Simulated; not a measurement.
# Li7Mg3: the cost of one run

Method: DFT PBE, scalar-relativistic, plane waves, PAW.

## 1. The system as given

It takes space group P4/mmm (No. 123, tetragonal). Conventional cell: a = 4.316 Å, b = 4.316 Å, c = 28.556 Å, α = 90.00°, β = 90.00°, γ = 90.00°. Li (site symmetry 4mm) has 4 Li at 3.04 Å and 4 Mg at 3.05 Å as nearest neighbours. Mg (site symmetry 4mm) is surrounded by 8 Li at 3.04 to 3.05 Å. Li (site symmetry 2mm) has 8 Li at 3.04 to 3.05 Å and 4 Mg at 3.04 Å as nearest neighbours. Li (site symmetry 4/mmm) is surrounded by 8 Li at 3.04 Å and 4 Mg at 3.05 Å. Mg (site symmetry 4/mmm) has 12 Li at 3.04 to 3.05 Å as nearest neighbours.

Structure file:

```
CELL_PARAMETERS angstrom
4.31586 0.00000 0.00000
0.00000 4.31586 0.00000
0.00000 0.00000 28.55640
ATOMIC_POSITIONS crystal
Li 0.00000 0.00000 0.35018
Mg 0.50000 0.50000 0.35018
Li 0.50000 0.00000 0.42509
Li 0.00000 0.50000 0.42509
Li 0.50000 0.50000 0.50000
Mg 0.00000 0.00000 0.50000
Li 0.00000 0.50000 0.57491
Li 0.50000 0.00000 0.57491
Li 0.00000 0.00000 0.64982
Mg 0.50000 0.50000 0.64982
```

Slab cut from the bulk at the bulk's listed lattice constants, lower half held.

## 2. Relaxing the atoms

input.yaml

```yaml
crystal:
  lattice:
    - [4.31586242, 0.0, 0.0]
    - [0.0, 4.31586242, 0.0]
    - [0.0, 0.0, 28.5564043608]
  atoms:
    - { symbol: Li, position: [0.0, 0.0, 0.3501841434] }
    - { symbol: Mg, position: [0.5, 0.5, 0.3501841434] }
    - { symbol: Li, position: [0.5, 0.0, 0.4250920717] }
    - { symbol: Li, position: [0.0, 0.5, 0.4250920717] }
    - { symbol: Li, position: [0.5, 0.5, 0.5] }
    - { symbol: Mg, position: [0.0, 0.0, 0.5] }
    - { symbol: Li, position: [0.0, 0.5, 0.5749079283] }
    - { symbol: Li, position: [0.5, 0.0, 0.5749079283] }
    - { symbol: Li, position: [0.0, 0.0, 0.6498158566] }
    - { symbol: Mg, position: [0.5, 0.5, 0.6498158566] }
basis:
  ecutwfc: 420.0
  fft_grid_basis: typed
kpoints:
  mp_grid: { grid: [6, 6, 1] }
hamiltonian:
  xc: pbe
  pseudopotentials: { kind: paw }
scf:
  occupations: { method: gaussian, width: 0.1 }
output:
  forces: true
  eigenvalues: true
efield:
  axis: 3
  dipole_correction: true
  ramp_width: 0.04
relax:
  adjacent_minimum: "off"
  f_tol: 0.04
  max_steps: 40
  constraints: [{ sites: [0, 1, 2, 3] }]
```

On the command line:

```bash
$ dft run input.yaml --threads 1 --pin off --max-ram 2211MiB --backend cpu --events-out ev --progress --plain --runs-dir out
```

**Question.** How long does this run take on 1 thread of Arm Neoverse N1, shared host, and how much memory does it need?

About 2 min, with a peak of 0.57 GiB.
